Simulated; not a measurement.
Write a Python script for the program through its Python package that makes energies of removing a hydrogen of C3H7BSe, SMILES CB1CC[Se]1. Use (for the species named): B3LYP, def2-TZVP basis, multiplicity 1, D4 dispersion.

```xyz
12

C    -1.5795    1.1633    0.3075
B    -0.2793    0.5916   -0.2573
C     0.8249   -0.2942    0.4533
C     1.3191   -1.2313   -0.6410
Se    0.1393   -0.4547   -1.9855
H    -1.4185    1.8210    1.2055
H    -2.3043    0.3893    0.5486
H    -2.0418    1.8780   -0.4854
H     0.4406   -0.8209    1.3827
H     1.7155    0.3454    0.7945
H     0.9205   -2.2858   -0.4037
H     2.3404   -1.1568   -0.8850
```

The script, `bde_c3h7bse.py`:
```python
"""X-H bond energies of C3H7BSe without relaxation."""

import dft as az


def energy(molecule, charge=0, unpaired=0):
    calc = molecule.calculation().basis(gaussian="def2-TZVP").functional("b3lyp", dispersion="d4")
    if charge:
        calc = calc.charge(charge)
    if unpaired:
        calc = calc.spin("collinear", total=unpaired)
    report = calc.run().report
    if report["published_state_doubts"]:
        print("  doubts:", report["published_state_doubts"])
    return report["free_energy_ev"]

def without(molecule, index):
    rest = az.Crystal.molecule()
    for i, site in enumerate(molecule.cartesian_sites):
        if i != index:
            rest = rest.atom(site.symbol, site.position_ang)
    return rest

geometry_ang = [
    ("C", [-1.5795, 1.1633, 0.3075]),
    ("B", [-0.2793, 0.5916, -0.2573]),
    ("C", [0.8249, -0.2942, 0.4533]),
    ("C", [1.3191, -1.2313, -0.641]),
    ("Se", [0.1393, -0.4547, -1.9855]),
    ("H", [-1.4185, 1.821, 1.2055]),
    ("H", [-2.3043, 0.3893, 0.5486]),
    ("H", [-2.0418, 1.878, -0.4854]),
    ("H", [0.4406, -0.8209, 1.3827]),
    ("H", [1.7155, 0.3454, 0.7945]),
    ("H", [0.9205, -2.2858, -0.4037]),
    ("H", [2.3404, -1.1568, -0.885]),
]
mol = az.Crystal.molecule()
for symbol, xyz in geometry_ang:
    mol = mol.atom(symbol, xyz)

whole = energy(mol, 0)
hydrogen = energy(az.Crystal.molecule().atom("H", (0, 0, 0)), 0, 1)
print(f"E(molecule) = {whole:.5f} eV, E(H) = {hydrogen:.5f} eV")
for index in [7, 9, 11]:
    radical = energy(without(mol, index), 0, 1)
    print(f"H{index}: homolysis {(radical + hydrogen - whole):.3f} eV")
```

`python bde_c3h7bse.py` gives:
```text
E(molecule) = -69253.96123 eV, E(H) = -13.66431 eV
H7: homolysis 4.646 eV
H9: homolysis 4.339 eV
H11: homolysis 4.758 eV
```

Caveats:
- Total energies depend on the basis set; only differences at equal settings carry meaning.
- The geometry is a force-field or estimated start, not a minimum of this method, and the basis set is short of its limit. All parts are taken at fixed geometry, without zero-point energy.
- b3lyp holds the VWN-RPA fit, as in Gaussian; the form of ORCA and Turbomole is b3lyp5.
- The spin-orbit lowering of heavy atoms is left out.
- Hardware and time: 71 s on 1 thread of Arm Neoverse V2, with other jobs on the host, peak memory 0.71 GiB.
